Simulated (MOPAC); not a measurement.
**GeH3O (SMILES [OH][GeH2]): PM6**

Aim: the vertical ionisation energy of GeH3O at PM6, from 2 runs. 

The calculation is run with MOPAC 23.2.5.

6 further runs of the same task are left out: 6 set aside as unsound or not needed.

## Step 1: Starting point

GeH3O: 5 atoms, total charge 0, spin state doublet. As SMILES, `[OH][GeH2]`. Geometry: optimised at PM6. This is one conformer, not always the lowest.

Bond lengths: O1–Ge2 1.767 Å, O1–H3 0.926 Å, Ge2–H4 1.485 Å, Ge2–H5 1.486 Å. Angles: O1–Ge2–H4 105.1°, O1–Ge2–H5 112.5°, Ge2–O1–H3 126.8°, H4–Ge2–H5 134.6°.

## Step 2: The harmonic vibrations at PM6

Contents of calc.mop:

```
PM6 FORCE THERMO(298,398,100) AUX(PRECISION=6) T=10M THREADS=1
PM6 frequencies

O      0.345930 1    -1.040245 1     0.509255 1
Ge    -0.477062 1     0.417052 1    -0.057567 1
H      1.101740 1    -1.077952 1     1.042462 1
H     -1.589137 1    -0.073597 1    -0.911098 1
H      0.422540 1     1.598680 1    -0.095011 1
```

The run is started by

```
$ mopac calc.mop
```

calc.out:

```text
MOPAC v23.2.5
PM6 CALCULATION RESULTS
[...]
           Empirical Formula: H3 O Ge  =     5 atoms
      MOLECULAR POINT GROUP   :   C1
[...]
 DIPOLE           X         Y         Z       TOTAL
 POINT-CHG.     2.437     0.858     0.218     2.593
 HYBRID        -0.854     0.298     0.449     1.010
 SUM            1.584     1.156     0.667     2.071
          GRADIENT NORM =   0.07124
[...]
          ZERO POINT ENERGY      14.971 KCAL/MOL
[...]
 FREQUENCY           276.18         O 1 -- H 3         +43.2% ( 67.5%)      0.0%
[...]
 FREQUENCY           382.28         O 1 -- H 3         +66.1% ( 66.3%)      0.0%
[...]
 FREQUENCY           838.55         O 1 -- H 3         +56.7% ( 73.6%)     50.5%
[...]
 FREQUENCY          2356.83         Ge2 -- H 5         +56.7% ( 76.5%)     99.7%
[...]
 FREQUENCY          2404.83         O 1 -- H 3         +93.4% ( 96.7%)     96.7%
[...]
 FREQUENCY          2415.93         Ge2 -- H 4         +52.6% ( 71.3%)     99.8%
[...]
   TEMP. (K)   PARTITION FUNCTION   H.O.F.    ENTHALPY  HEAT CAPACITY ENTROPY
                                   KCAL/MOL   CAL/MOLE    CAL/K/MOL  CAL/K/MOL
 298.00  VIB.     0.1966D+01                   838.7103     6.9303     4.1574
         ROT.     0.7826D+04                   888.2803     2.9808    20.7965
         INT.     0.1538D+05                  1726.9906     9.9111    24.9539
         TRA.     0.8477D+27                  1480.4672     4.9680    39.4547
         TOT.                      -15.438    3207.4578    14.8791    64.4085
 298.00  VIB.     0.1966D+01                   838.7103     6.9303     4.1574
         ROT.     0.7826D+04                   888.2803     2.9808    20.7965
[...]
           FORCE CONSTANT IN CARTESIAN COORDINATES (Millidynes/A)
    ATOM   CHEMICAL       X               Y               Z
   NUMBER   SYMBOL  FORCE CONSTANT  FORCE CONSTANT  FORCE CONSTANT
      1       O        4.878383        1.721879        0.109983
      2      Ge        4.567668        5.491226        0.533477
      3       H        1.869276        1.674907        0.058987
      4       H        0.459480        3.121478        0.046233
      5       H        0.700632        2.445189        0.449874
[...]
 * JOB ENDED NORMALLY *
[...]
```

It took 0.1 s on 1 thread of Arm Neoverse N1, shared host.

## Step 3: The singlet cation: a single-point energy at PM6

Contents of input.mop:

```
DISP CHARGE=1 1SCF PM6 AUX(PRECISION=6) THREADS=1
GeH3O charge 1

O      0.345930 1    -1.040245 1     0.509255 1
Ge    -0.477062 1     0.417052 1    -0.057567 1
H      1.101740 1    -1.077952 1     1.042462 1
H     -1.589137 1    -0.073597 1    -0.911098 1
H      0.422540 1     1.598680 1    -0.095011 1
```

The run is started by

```
$ mopac input.mop
```

input.out:

```text
MOPAC v23.2.5
PM6 CALCULATION RESULTS
[...]
           Empirical Formula: H3 O Ge  =     5 atoms
      MOLECULAR POINT GROUP   :   C1
[...]
     SCF FIELD WAS ACHIEVED
[...]
                              SUM =        150.28104 KCAL/MOL = FINAL HEAT OF FORMATION
          TOTAL ENERGY            =       -404.26577 EV
          ELECTRONIC ENERGY       =       -778.07236 EV
          CORE-CORE REPULSION     =        373.80659 EV
          COSMO AREA              =         87.56 SQUARE ANGSTROMS
          COSMO VOLUME            =         73.21 CUBIC ANGSTROMS
          IONIZATION POTENTIAL    =         17.233761 EV
          HOMO LUMO ENERGIES (EV) =        -17.234 -7.088
          NO. OF FILLED LEVELS    =          6
          MOLECULAR WEIGHT        =         91.6131         POINT GROUP:  C1
[...]
                             CARTESIAN COORDINATES
   1    O        0.345930000    -1.040245000     0.509255000
   2   Ge       -0.477062000     0.417052000    -0.057567000
   3    H        1.101740000    -1.077952000     1.042462000
   4    H       -1.589137000    -0.073597000    -0.911098000
   5    H        0.422540000     1.598680000    -0.095011000
           Empirical Formula: H3 O Ge  =     5 atoms
      MOLECULAR POINT GROUP   :   C1
[...]
              NET ATOMIC CHARGES AND DIPOLE CONTRIBUTIONS
  ATOM NO.   TYPE          CHARGE      No. of ELECS.   s-Pop       p-Pop
    1          O          -0.660164        6.6602     1.71235     4.94781
    2         Ge           1.218233        2.7818     1.22563     1.55614
    3          H           0.360828        0.6392     0.63917
    4          H           0.060598        0.9394     0.93940
    5          H           0.020505        0.9795     0.97949
 DIPOLE           X         Y         Z       TOTAL
 POINT-CHG.    -0.871     3.268    -0.629     3.441
 HYBRID         0.418    -0.347     0.712     0.896
 SUM           -0.453     2.921     0.082     2.957
[...]
 * JOB ENDED NORMALLY *
[...]
```

It took 0.04 s on 1 thread of Arm Neoverse N1, shared host.

## Step 4: Results

Level: PM6.

| quantity | value |
| --- | --- |
| run 2, PM6: heat of formation | -15.4 kcal/mol |
| run 2, PM6: lowest harmonic wavenumber | 276 cm⁻¹ |
| run 2, PM6: highest harmonic wavenumber | 2416 cm⁻¹ |
| run 2, PM6: zero-point energy | 62.6 kJ/mol |
| singlet cation: total energy | -14.85649 Eh |
| singlet cation: HOMO energy | -17.23 eV |
| singlet cation: LUMO energy | -7.09 eV |
| singlet cation: HOMO–LUMO gap | 10.15 eV |
| singlet cation: heat of formation | 150.3 kcal/mol |
| vertical ionisation energy (to the singlet cation) | 7.186 eV |

**Reading.** The vertical ionisation energy comes to 7.19 eV (166 kcal/mol). Only the singlet of the ionised species was computed; a triplet could lie lower. All 9 modes (run 2, PM6) are real, so the shape is a minimum at this level.
